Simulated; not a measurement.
# Al3Pd: a trial structure relaxed, part 3 of 4

Aim: relax a trial structure of Al3Pd and see where it ends, then test the end with a random kick.

DFT PBE, scalar-relativistic, plane waves, PAW. Earlier steps stand in the parts before.

**9. A loose first relaxation (after the kick)**

Contents of input.yaml:

```yaml
crystal:
  lattice:
    - [3.9299676159, 0.0, 0.0]
    - [-0.0717088924, 4.0161215514, 0.0]
    - [-0.1129984546, -0.7124008385, 8.0142491604]
  atoms:
    - { symbol: Al, position: [0.4983095846, 0.9935590097, 0.252820376] }
    - { symbol: Al, position: [0.5002302087, 0.0032626174, 0.749673816] }
    - { symbol: Al, position: [0.4998551152, 0.5378011484, 0.9991114035] }
    - { symbol: Al, position: [0.5006233979, 0.4656245581, 0.5020434614] }
    - { symbol: Al, position: [0.9986888115, 0.4909371778, 0.2514812259] }
    - { symbol: Al, position: [0.0001674819, 0.5041071388, 0.7498930407] }
    - { symbol: Pd, position: [0.0083339735, 0.9286838174, 0.5140331739] }
    - { symbol: Pd, position: [0.9937914267, 0.0760245326, 0.9809435028] }
basis:
  ecutwfc: 420
kpoints:
  mp_grid: { grid: [4, 4, 2] }
hamiltonian:
  xc: pbe
scf:
  occupations: { method: gaussian, width: 0.1 }
  lower_state_search: "off"
output:
  forces: true
  stress: true
  eigenvalues: true
relax:
  adjacent_minimum: "off"
  f_tol: 0.04
  max_steps: 70
  cell: { stress_tol: 0.4 }
```

Launch:

```console
> dft run input.yaml --threads 1 --pin off --max-ram 2560MiB --backend cpu --events-out ev --progress --plain --runs-dir out
```

Output:

```text
Warning: RAYON_NUM_THREADS=1 ignored (pool sized by the plan → 1); use --threads N
Engine: dft, x86_64-unknown-linux-gnu
Pseudopotentials: kind: paw
Pseudopotential: Al, paw, valence charge 3, recommended cutoff 420 eV (normal), Al.paw
Pseudopotential: Pd, paw, valence charge 18, recommended cutoff 420 eV (normal), Pd.paw
Functional definition: PBE
  parameter kappa = 0.804
  parameter beta = 0.06672455060314922
  exchange = pbe_x(kappa = kappa, mu = beta*pi^2/3)
  correlation = pbe_c(beta = beta)
Crystal: 8 atoms, lattice volume = 126.491 Å³
Basis set: ecut = 420 eV, 2481 PW (Γ), exchange–correlation on 54×54×108 points (8 copies of the dense FFT grid, shifted against one another)
Bands: 35, of which v1, the nominal top of the filled ones, is band 27 counted from 1 (26 counted from 0)
Symmetry: 1 space group operations
Space group: P1 (ITA 1), of the structure as read, at distance tolerance 5.0e-5 Å
k-points: 20 of 32 (time reversal used)
Non-local potential: Al, projectors of the file, l = 0: 2, l = 1: 2, l = 2: 1
Non-local potential: Pd, projectors of the file, l = 0: 2, l = 1: 2, l = 2: 2, l = 3: 1
PAW form: soft (Blöchl's): semilocal exchange-correlation on the pseudo side does not see the compensation charge
PAW one-centre angular grid: Al, 110 points (default); XC on 64 Gauss nodes
PAW one-centre angular grid: Pd, 590 points (default); XC on 64 Gauss nodes
Initial density: superposition of atomic densities (neutral atoms: chi_scale 0, normalization atom), corrected by the library's trained network
Initial wavefunctions: pseudopotential atomic-orbital guess
Functional: x = pbe(κ = 0.804, μ = 0.2195149727645171), c = pbe(β = 0.06672455060314922)
SCF iter   1: F=—  HF=-17173.509580 eV  |F-HF|=—  |Δ(HF+E_count)|=         —  Δρ=4.26e-3  dr2=4.72e-2  ethr=1.77e-3  ⟨swp⟩=7.6  Hψ=3319  notcnv=0
preconditioner: auto → Kerker (q_TF=auto, 2.367 Å⁻¹)  [metal: Δε(μ)=0.087 eV  Ē_g=6.730 eV  σ=0.100 eV  W_gap=0.42  n_scr=34 (ndim 8)  ℏωp=20.4 eV  f_vac=0.000  D(μ)=3.04/eV (n_scr^D=16)]
SCF iter   2: F=—  HF=-17173.505622 eV  |F-HF|=—  |Δ(HF+E_count)|=   3.96e-3  Δρ=2.22e-3  dr2=1.55e-2  ethr=8.74e-5  ⟨swp⟩=1.0  Hψ=860  notcnv=0
SCF iter   3: F=—  HF=-17173.503328 eV  |F-HF|=—  |Δ(HF+E_count)|=   2.29e-3  Δρ=4.07e-4  dr2=9.88e-4  ethr=2.87e-5  ⟨swp⟩=2.0  Hψ=744  notcnv=0
SCF iter   4: F=—  HF=-17173.503156 eV  |F-HF|=—  |Δ(HF+E_count)|=   1.72e-4  Δρ=1.46e-4  dr2=4.01e-5  ethr=1.83e-6  ⟨swp⟩=2.3  Hψ=856  notcnv=0
SCF iter   5: F=—  HF=-17173.503025 eV  |F-HF|=—  |Δ(HF+E_count)|=   1.30e-4  Δρ=3.48e-5  dr2=1.13e-6  ethr=7.42e-8  ⟨swp⟩=2.0  Hψ=957  notcnv=0
SCF iter   6: F=—  HF=-17173.503025 eV  |F-HF|=—  |Δ(HF+E_count)|=   1.20e-7  Δρ=8.17e-6  dr2=1.33e-7  ethr=1.85e-10  ⟨swp⟩=8.8  Hψ=3008  notcnv=0
SCF iter   7: F=-17173.503025 eV  HF=-17173.503025 eV  |F-HF|=3.41e-9  |Δ(HF+E_count)|=   2.38e-8  Δρ=1.55e-6  dr2=4.97e-9  ethr=1.85e-10  ⟨swp⟩=3.0  Hψ=1860  notcnv=0
SCF 1 converged in 7 iterations: F = -17173.503025 eV  dr2 = 4.97e-9
relax step   1: F+E_penalty+E_count = -17173.50302495 eV  Δ(F+E_penalty+E_count) = +0.000e0 eV  max|allowed force component| = 9.648e-2 eV/Å  Δτ_max = 0.0000 Å  P = +0.351 GPa  Ω = 126.491 Å³  (7 SCF iters, dr2 threshold 1.00e-7 eV, accepted)
Crystal: 8 atoms, lattice volume = 125.488 Å³
Basis set: ecut = 420 eV, 2461 PW (Γ), exchange–correlation on 54×54×108 points (8 copies of the dense FFT grid, shifted against one another)
Initial density: handed on by an earlier stage of this run
Initial wavefunctions: those handed on with the density
iter 1 solved again at ethr=1.27e-4 eV; its pass at ethr=3.10e-3 eV (dr2=6.84e-2 eV) is discarded
SCF iter   1: F=—  HF=-17173.612664 eV  |F-HF|=—  |Δ(HF+E_count)|=         —  Δρ=6.47e-3  dr2=6.82e-2  ethr=1.27e-4  ⟨swp⟩=1.0  Hψ=4223  notcnv=0
preconditioner: auto → Resta (q_TF=auto, 2.371 Å⁻¹)  ε∞=10.0  [insulator: Δε(μ)=0.145 eV  Ē_g=6.796 eV  σ=0.100 eV  W_gap=0.69  n_scr=34 (ndim 8)  ℏωp=20.4 eV  f_vac=0.000  D(μ)=1.11/eV (n_scr^D=2)  ε∞_Penn≈10.0]
SCF iter   2: F=—  HF=-17173.599401 eV  |F-HF|=—  |Δ(HF+E_count)|=   1.33e-2  Δρ=3.49e-3  dr2=1.44e-2  ethr=1.26e-4  ⟨swp⟩=1.1  Hψ=701  notcnv=0
SCF iter   3: F=—  HF=-17173.596040 eV  |F-HF|=—  |Δ(HF+E_count)|=   3.36e-3  Δρ=5.18e-4  dr2=4.37e-4  ethr=2.66e-5  ⟨swp⟩=2.1  Hψ=975  notcnv=0
SCF iter   4: F=—  HF=-17173.595866 eV  |F-HF|=—  |Δ(HF+E_count)|=   1.74e-4  Δρ=1.40e-4  dr2=2.79e-5  ethr=8.09e-7  ⟨swp⟩=2.3  Hψ=1048  notcnv=0
SCF iter   5: F=—  HF=-17173.595859 eV  |F-HF|=—  |Δ(HF+E_count)|=   6.65e-6  Δρ=4.03e-5  dr2=1.98e-6  ethr=5.18e-8  ⟨swp⟩=2.1  Hψ=1141  notcnv=0
SCF iter   6: F=-17173.595859 eV  HF=-17173.595859 eV  |F-HF|=1.17e-7  |Δ(HF+E_count)|=   3.55e-7  Δρ=9.56e-6  dr2=1.58e-7  ethr=1.48e-9  ⟨swp⟩=6.2  Hψ=2888  notcnv=0
SCF 2 converged in 6 iterations: F = -17173.595859 eV  dr2 = 1.58e-7
relax step   2: F+E_penalty+E_count = -17173.59585876 eV  Δ(F+E_penalty+E_count) = -9.283e-2 eV  max|allowed force component| = 1.228e-1 eV/Å  Δτ_max = 0.0521 Å  P = +0.527 GPa  Ω = 125.488 Å³  energy of the carried Pulay correction = +4.199e-4 eV  (6 SCF iters, dr2 threshold 8.00e-7 eV, accepted)
Crystal: 8 atoms, lattice volume = 126.251 Å³
Basis set: ecut = 420 eV, 2473 PW (Γ), exchange–correlation on 54×54×108 points (8 copies of the dense FFT grid, shifted against one another)
iter 1 solved again at ethr=1.83e-4 eV; its pass at ethr=3.10e-3 eV (dr2=9.90e-2 eV) is discarded
SCF iter   1: F=—  HF=-17173.621576 eV  |F-HF|=—  |Δ(HF+E_count)|=         —  Δρ=5.98e-3  dr2=9.93e-2  ethr=1.83e-4  ⟨swp⟩=1.1  Hψ=4320  notcnv=0
preconditioner: auto → Kerker (q_TF=auto, 2.368 Å⁻¹)  [metal: Δε(μ)=0.035 eV  Ē_g=6.772 eV  σ=0.100 eV  W_gap=0.20  n_scr=32 (ndim 8)  ℏωp=20.4 eV  f_vac=0.000  D(μ)=1.95/eV (n_scr^D=8)]
SCF iter   2: F=—  HF=-17173.609124 eV  |F-HF|=—  |Δ(HF+E_count)|=   1.25e-2  Δρ=3.38e-3  dr2=3.54e-2  ethr=1.83e-4  ⟨swp⟩=1.1  Hψ=701  notcnv=0
SCF iter   3: F=—  HF=-17173.603353 eV  |F-HF|=—  |Δ(HF+E_count)|=   5.77e-3  Δρ=4.38e-4  dr2=4.88e-4  ethr=6.55e-5  ⟨swp⟩=2.0  Hψ=935  notcnv=0
SCF iter   4: F=—  HF=-17173.603158 eV  |F-HF|=—  |Δ(HF+E_count)|=   1.95e-4  Δρ=2.05e-4  dr2=9.01e-5  ethr=9.03e-7  ⟨swp⟩=2.0  Hψ=1025  notcnv=0
SCF iter   5: F=—  HF=-17173.603143 eV  |F-HF|=—  |Δ(HF+E_count)|=   1.47e-5  Δρ=5.63e-5  dr2=9.93e-6  ethr=1.67e-7  ⟨swp⟩=2.7  Hψ=1218  notcnv=0
SCF iter   6: F=-17173.603142 eV  HF=-17173.603142 eV  |F-HF|=3.33e-7  |Δ(HF+E_count)|=   1.44e-6  Δρ=2.10e-5  dr2=5.43e-7  ethr=1.48e-9  ⟨swp⟩=5.0  Hψ=3107  notcnv=0
SCF 3 converged in 6 iterations: F = -17173.603142 eV  dr2 = 5.43e-7
relax step   3: F+E_penalty+E_count = -17173.60314156 eV  Δ(F+E_penalty+E_count) = -7.283e-3 eV  max|allowed force component| = 1.130e-1 eV/Å  Δτ_max = 0.0500 Å  P = -0.390 GPa  Ω = 126.251 Å³  energy of the carried Pulay correction = +1.000e-4 eV  (6 SCF iters, dr2 threshold 8.00e-7 eV, accepted)
Crystal: 8 atoms, lattice volume = 125.976 Å³
iter 1 solved again at ethr=7.94e-6 eV; its pass at ethr=3.10e-3 eV (dr2=4.29e-3 eV) is discarded
SCF iter   1: F=—  HF=-17173.612756 eV  |F-HF|=—  |Δ(HF+E_count)|=         —  Δρ=1.54e-3  dr2=4.10e-3  ethr=7.94e-6  ⟨swp⟩=1.6  Hψ=3632  notcnv=0
preconditioner: auto → Kerker (q_TF=auto, 2.369 Å⁻¹)  [metal: Δε(μ)=0.040 eV  Ē_g=6.775 eV  σ=0.100 eV  W_gap=0.22  n_scr=34 (ndim 8)  ℏωp=20.4 eV  f_vac=0.000  D(μ)=1.99/eV (n_scr^D=8)]
SCF iter   2: F=—  HF=-17173.612143 eV  |F-HF|=—  |Δ(HF+E_count)|=   6.13e-4  Δρ=8.66e-4  dr2=1.49e-3  ethr=7.59e-6  ⟨swp⟩=1.0  Hψ=700  notcnv=0
SCF iter   3: F=—  HF=-17173.611840 eV  |F-HF|=—  |Δ(HF+E_count)|=   3.03e-4  Δρ=1.39e-4  dr2=7.96e-5  ethr=2.75e-6  ⟨swp⟩=2.4  Hψ=1040  notcnv=0
SCF iter   4: F=—  HF=-17173.611698 eV  |F-HF|=—  |Δ(HF+E_count)|=   1.41e-4  Δρ=4.87e-5  dr2=7.96e-6  ethr=1.47e-7  ⟨swp⟩=2.6  Hψ=989  notcnv=0
iter 5 did not close the SCF: its close was put off for the readings that it lacked (scf_convergence_deferred on its scf_iter line)
SCF iter   5: F=-17173.611697 eV  HF=-17173.611697 eV  |F-HF|=2.36e-7  |Δ(HF+E_count)|=   1.48e-6  Δρ=1.19e-5  dr2=3.08e-7  ethr=1.47e-8  ⟨swp⟩=2.5  Hψ=1011  notcnv=0
SCF iter   6: F=-17173.611697 eV  HF=-17173.611697 eV  |F-HF|=9.48e-9  |Δ(HF+E_count)|=   6.25e-8  Δρ=3.10e-6  dr2=1.43e-8  ethr=5.70e-10  ⟨swp⟩=3.1  Hψ=2319  notcnv=0
SCF 4 converged in 6 iterations: F = -17173.611697 eV  dr2 = 1.43e-8
relax step   4: F+E_penalty+E_count = -17173.61169692 eV  Δ(F+E_penalty+E_count) = -8.555e-3 eV  max|allowed force component| = 2.916e-2 eV/Å  Δτ_max = 0.0145 Å  P = -0.054 GPa  Ω = 125.976 Å³  energy of the carried Pulay correction = +2.150e-4 eV  (6 SCF iters, dr2 threshold 8.00e-7 eV, accepted)
Initial wavefunctions: pseudopotential atomic-orbital guess (no wavefunctions were taken with the density)
iter 1 solved again at ethr=1.04e-7 eV; its pass at ethr=3.10e-3 eV (dr2=5.62e-5 eV) is discarded
SCF iter   1: F=—  HF=-17173.612213 eV  |F-HF|=—  |Δ(HF+E_count)|=         —  Δρ=1.36e-4  dr2=1.18e-6  ethr=1.04e-7  ⟨swp⟩=3.0  Hψ=5007  notcnv=0
preconditioner: auto → Kerker (q_TF=auto, 2.369 Å⁻¹)  [metal: Δε(μ)=0.043 eV  Ē_g=6.781 eV  σ=0.100 eV  W_gap=0.24  n_scr=34 (ndim 8)  ℏωp=20.4 eV  f_vac=0.000  D(μ)=1.98/eV (n_scr^D=8)]
SCF iter   2: F=—  HF=-17173.612109 eV  |F-HF|=—  |Δ(HF+E_count)|=   1.04e-4  Δρ=6.84e-5  dr2=2.86e-7  ethr=2.19e-9  ⟨swp⟩=2.0  Hψ=1079  notcnv=0
SCF iter   3: F=—  HF=-17173.612119 eV  |F-HF|=—  |Δ(HF+E_count)|=   1.06e-5  Δρ=5.39e-6  dr2=5.56e-9  ethr=5.29e-10  ⟨swp⟩=2.7  Hψ=1233  notcnv=0
iter 4 did not close the SCF: its close was put off for the readings that it lacked (scf_convergence_deferred on its scf_iter line)
SCF iter   4: F=-17173.612119 eV  HF=-17173.612119 eV  |F-HF|=7.53e-10  |Δ(HF+E_count)|=   5.39e-8  Δρ=1.06e-6  dr2=7.14e-10  ethr=1.03e-11  ⟨swp⟩=2.6  Hψ=1269  notcnv=0
iter 5 did not close the SCF: its close was put off for the readings that it lacked (scf_convergence_deferred on its scf_iter line)
SCF iter   5: F=-17173.612119 eV  HF=-17173.612119 eV  |F-HF|=4.73e-11  |Δ(HF+E_count)|=   1.03e-9  Δρ=1.72e-7  dr2=6.46e-11  ethr=1.32e-12  ⟨swp⟩=2.8  Hψ=1096  notcnv=0
SCF iter   6: F=-17173.612119 eV  HF=-17173.612119 eV  |F-HF|=3.64e-12  |Δ(HF+E_count)|=  1.09e-11  Δρ=3.92e-8  dr2=4.21e-12  ethr=1.00e-12  ⟨swp⟩=1.6  Hψ=1598  notcnv=0
SCF 5 converged in 6 iterations: F = -17173.612119 eV  dr2 = 4.21e-12
relax step   5: F+E_penalty+E_count = -17173.61211939 eV  Δ(F+E_penalty+E_count) = -4.225e-4 eV  max|allowed force component| = 2.926e-2 eV/Å  Δτ_max = 0.0000 Å  P = -0.045 GPa  Ω = 125.976 Å³  stress off target by 1.57e-1 GPa  SCF on the basis re-selected at this cell (its energy is not comparable with the rows above)  (6 SCF iters)
basis re-selected at this cell: Δ(F+E_penalty+E_count) = -4.225e-4 eV, ΔP = +0.009 GPa vs the last step (what re-selecting the basis moved, of the pressure what is left beyond the Pulay correction that the steps carried, after the strain that the cell walked since its last selection, with what the two solves' SCF thresholds leave and, on support functions, any second-order correction that the steps lacked; it is no measure of the basis error at this ecutwfc). This SCF's stress stands 1.57e-1 GPa from its target on what of the cell is left free (relax.cell.stress_tol is 4.00e-1 GPa) and its largest allowed force component is 2.93e-2 eV/Å (relax.f_tol is 4.00e-2 eV/Å): within both
SCF converged after 6 iterations
Free energy (F): -17173.612119 eV
Harris-Foulkes:  -17173.612119 eV  (|F-HF|=3.64e-12)
Internal energy: -17173.602232 eV  (E = F + TS)
E sigma→0 (E₀):  -17173.607176 eV
Entropy (-TS):   -0.009887 eV (-1.236 meV/atom)
Fermi energy:    11.578917 eV
--- Per-component energies (eV) ---
  E_band       = -503.083736
  E_kinetic    = 1168.644259
  E_local      = -6231.255809  (includes V_loc(G=0)·N_el)
  E_nonlocal   = 492.923403
  E_hartree    = 2674.258159
  E_xc         = -578.354669
  E_vxc        = -600.570139  (∫ρ·V_xc dr)
  E_paw        = -10304.539265  (= ΣΔE_a)
  E_vpaw       = -681.342232  (= ΣTr[D̂ρ^β])
  E_aug_tail   = 0.000389  (compensation charges beyond the density's cutoff)
  E_ewald      = -4395.278699
  E_smearing   = -0.009887  (= −TS)
  E_closure    = -0.000000  (closes the sum)
  Σ components = -17173.612119   (vs F -17173.612119, Δ=0.00e0)
--- Forces (eV/Å), atoms counted from 1 ---
  atom   1  Al    -0.00124124     0.00328525    -0.00211745
  atom   2  Al     0.00067925    -0.00279333     0.00120538
  atom   3  Al     0.00056475     0.00897185    -0.00095650
  atom   4  Al     0.00081127    -0.00729919    -0.00668463
  atom   5  Al     0.00009057     0.00619644    -0.00468872
  atom   6  Al     0.00123546    -0.00450055    -0.00006204
  atom   7  Pd     0.00609387    -0.02926218     0.00797084
  atom   8  Pd    -0.00823396     0.02540181     0.00533375
  max |Σ_I F_I| component: 6.22e-7 eV/Å
--- Stress (GPa, compression-positive) ---
       -0.062498      -0.043779      -0.077546
       -0.043779      -0.035032      -0.039212
       -0.077546      -0.039212      -0.037347
  P = ⅓ Tr σ = -0.0450 GPa (-0.450 kbar)
--- Band table (eV; the first three rows and the last of 20) ---
  k-point 0: bands = ["-73.8734", "-73.8700", "-39.6233", "-39.6204", "-39.6069", "-39.6022", "-39.5982", "-39.5951", "0.4170", "2.4639", "3.0365", "6.3444", "6.4254", "6.7036", "6.9364", "6.9546", "7.5049", "7.6675", "7.6747", "7.7082", "7.9013", "8.9818", "9.2478", "9.2955", "11.1383", "11.6067", "12.0134", "12.0269", "12.3708", "12.5204", "12.8522", "12.9414", "13.4629", "14.6802", "15.5797"]
  k-point 1: bands = ["-73.8734", "-73.8700", "-39.6229", "-39.6207", "-39.6069", "-39.6023", "-39.5982", "-39.5951", "0.9641", "1.0541", "5.1945", "5.2608", "6.5181", "6.5550", "7.0984", "7.1607", "7.1818", "7.2788", "7.6847", "7.6982", "7.9514", "8.1295", "9.7885", "9.9024", "10.2237", "10.2517", "12.1257", "12.2363", "12.9258", "12.9942", "14.0898", "14.5878", "14.8874", "15.0402", "15.5720"]
  k-point 2: bands = ["-73.8734", "-73.8700", "-39.6232", "-39.6204", "-39.6080", "-39.6032", "-39.5982", "-39.5950", "1.0036", "2.9044", "3.6372", "5.2250", "6.2062", "6.5137", "6.6899", "7.0823", "7.1114", "7.2245", "7.4307", "7.6952", "7.8077", "8.2582", "9.3860", "9.6050", "10.0173", "10.2301", "12.1658", "12.5594", "12.9826", "13.1130", "13.3411", "14.6580", "14.9462", "15.1113", "15.4876"]
  k-point 19: bands = ["-73.8733", "-73.8699", "-39.6226", "-39.6206", "-39.6088", "-39.6040", "-39.6008", "-39.5976", "4.1868", "4.2892", "5.1260", "5.2044", "5.2123", "5.3542", "6.1665", "6.2945", "7.1113", "7.1841", "7.3068", "7.3355", "8.1229", "8.1725", "8.2012", "8.2091", "8.5232", "8.5563", "10.6363", "10.9460", "11.5316", "11.9454", "12.1308", "12.1653", "12.5135", "12.6608", "18.1826"]
--- Relaxed structure (4 steps of the walk, 4 accepted, 1 SCFs on fresh bases) ---
  F+E_penalty+E_count = -17173.61211939 eV   max|allowed force component| = 2.926e-2 eV/Å   (the final SCF, on the basis selected at the relaxed cell)
  cell:  # Å, volume = 125.9761 Å³
    - [3.937232566866958, 0.02793996625318113, 0.03300129231844106]
    - [-0.04328897907152067, 4.001425409631811, 0.13549837932853576]
    - [-0.05097372069365712, -0.43909645238427875, 7.980236835780406]
  atoms:
    - { symbol: Al, position: [0.5005843105687772, 0.9977223610543106, 0.2504972348143139] }
    - { symbol: Al, position: [0.49953561810741026, 0.0018288588690399538, 0.7501595500346353] }
    - { symbol: Al, position: [0.4956632667842001, 0.5353280905273332, 0.9998466321575344] }
    - { symbol: Al, position: [0.5041894249863859, 0.46480644591106673, 0.5009616984492347] }
    - { symbol: Al, position: [1.0003459546028062, 0.4964872580785569, 0.25064847259199674] }
    - { symbol: Al, position: [-0.00039540145867868887, 0.5028396798452773, 0.7503051508325532] }
    - { symbol: Pd, position: [0.009783742320160261, 0.9272903295236506, 0.5040000461444967] }
    - { symbol: Pd, position: [0.9902930840889385, 0.07369697639076501, 0.993581215175235] }
```

It took 72 s on 1 thread of Intel Xeon at 2.50GHz (Skylake/Cascade Lake), shared host; peak memory 0.39 GiB.

Relaxation path:

| step | E - E(step 1) (eV/cell) | largest force component (eV/Å) | pressure (GPa) | volume (Å³) |
| --- | --- | --- | --- | --- |
| 1 | 0.0000 | 0.0965 | 0.35 | 126.49 |
| 2 | -0.0928 | 0.1228 | 0.53 | 125.49 |
| 3 | -0.1001 | 0.1130 | -0.39 | 126.25 |
| 4 | -0.1087 | 0.0292 | -0.05 | 125.98 |
| 5 | -0.1091 | 0.0293 | -0.04 | 125.98 |

Step 1 is the start. Step 5 repeats the geometry before it on a plane-wave basis chosen anew for that cell, so its energy need not be comparable with the rows above.

|  | before | after | change |
| --- | --- | --- | --- |
| a (Å) | 3.930 | 3.937 | +0.2 % |
| b (Å) | 4.017 | 4.004 | -0.3 % |
| c (Å) | 8.047 | 7.992 | -0.7 % |
| α (°) | 95.06 | 91.21 | -4.1 % |
| β (°) | 90.80 | 89.91 | -1.0 % |
| γ (°) | 91.02 | 90.20 | -0.9 % |
| volume (Å³/atom) | 15.81 | 15.75 | -0.4 % |
| shortest distance (Å) | 2.619 | 2.622 | +0.1 % |
| space group (0.01 Å) | P1 | P1 | same |

**10. Spin check on a coarse mesh (after the kick)**

Contents of input.yaml:

```yaml
crystal:
  lattice:
    - [3.9374700015, 0.0, 0.0]
    - [0.0137569215, 4.0039292954, 0.0]
    - [0.0127986741, 0.168164776, 7.990690882]
  atoms:
    - { symbol: Al, position: [0.0, 0.0, 0.5] }
    - { symbol: Al, position: [0.0, 0.0, 0.0] }
    - { symbol: Al, position: [0.0043751464, 0.5348344376, 0.7489439985] }
    - { symbol: Al, position: [0.9956248536, 0.4651655624, 0.2510560015] }
    - { symbol: Al, position: [0.5, 0.5, 0.5] }
    - { symbol: Al, position: [0.5, 0.5, 0.0] }
    - { symbol: Pd, position: [0.4902546709, 0.9267966766, 0.2447905845], spin: 1.0 }
    - { symbol: Pd, position: [0.5097453291, 0.0732033234, 0.7552094155], spin: 1.0 }
basis:
  ecutwfc: 420
kpoints:
  mp_grid: { grid: [4, 4, 2] }
hamiltonian:
  xc: pbe
scf:
  occupations: { method: gaussian, width: 0.1 }
  lower_state_search: "off"
output:
  forces: true
  stress: true
  eigenvalues: true
  populations: true
magnetization:
  spin_polarized: true
```

Launch:

```console
> dft run input.yaml --threads 1 --pin off --max-ram 2560MiB --backend cpu --events-out ev --progress --plain --runs-dir out
```

Output, cut to the lines that bear on the results:

```text
[...]
SCF converged after 13 iterations
Magnetization: 0.0000 μB (27.0000 up, 27.0000 down)
Absolute magnetization: 0.0000 μB (∫|ρ↑−ρ↓|, with the PAW one-centre terms)
Spin contamination: 0.0000 ħ² per cell (⟨S²⟩ above its minimum at these occupations)
[...]
Free energy (F): -17173.611064 eV
[...]
E sigma→0 (E₀):  -17173.606047 eV
Entropy (-TS):   -0.010035 eV (-1.254 meV/atom)
Fermi energy:    11.580406 eV
[...]
  P = ⅓ Tr σ = -0.0441 GPa (-0.441 kbar)
--- Band table (eV; the first three rows and the last of 40) ---
[...]
--- Löwdin populations: 8 sites ---
  site symbol       q [e]    m [muB]
     0     Al      3.1182     0.0000
     1     Al      3.1304     0.0000
     2     Al      3.1318     0.0000
     3     Al      3.1318     0.0000
     4     Al      3.1167    -0.0000
     5     Al      3.1229     0.0000
     6     Pd     17.3121    -0.0000
     7     Pd     17.3121    -0.0000
  spilling = 0.011555 (of n_electrons = 54.000000)
```

Wall time 35 s (1 thread of Intel Xeon at 2.50GHz (Skylake/Cascade Lake), shared host); peak memory 0.46 GiB.

By site:

```
atom  Löwdin electrons
 Al1              3.12
 Al2              3.13
 Al3              3.13
 Al4              3.13
 Al5              3.12
 Al6              3.12
 Pd7             17.31
 Pd8             17.31
```

The Löwdin counts miss 0.62 of the 54 electrons, which the atomic orbitals do not span, so they are no charges.

The same cell is solved with trial moments on Pd. The largest site moment that stays is 0.00 μB and the cell's total 0.00 μB. The workflow keeps spin only above 0.25 μB on a site, so the next run goes without spin.

(Continued in part 4 of 4.)
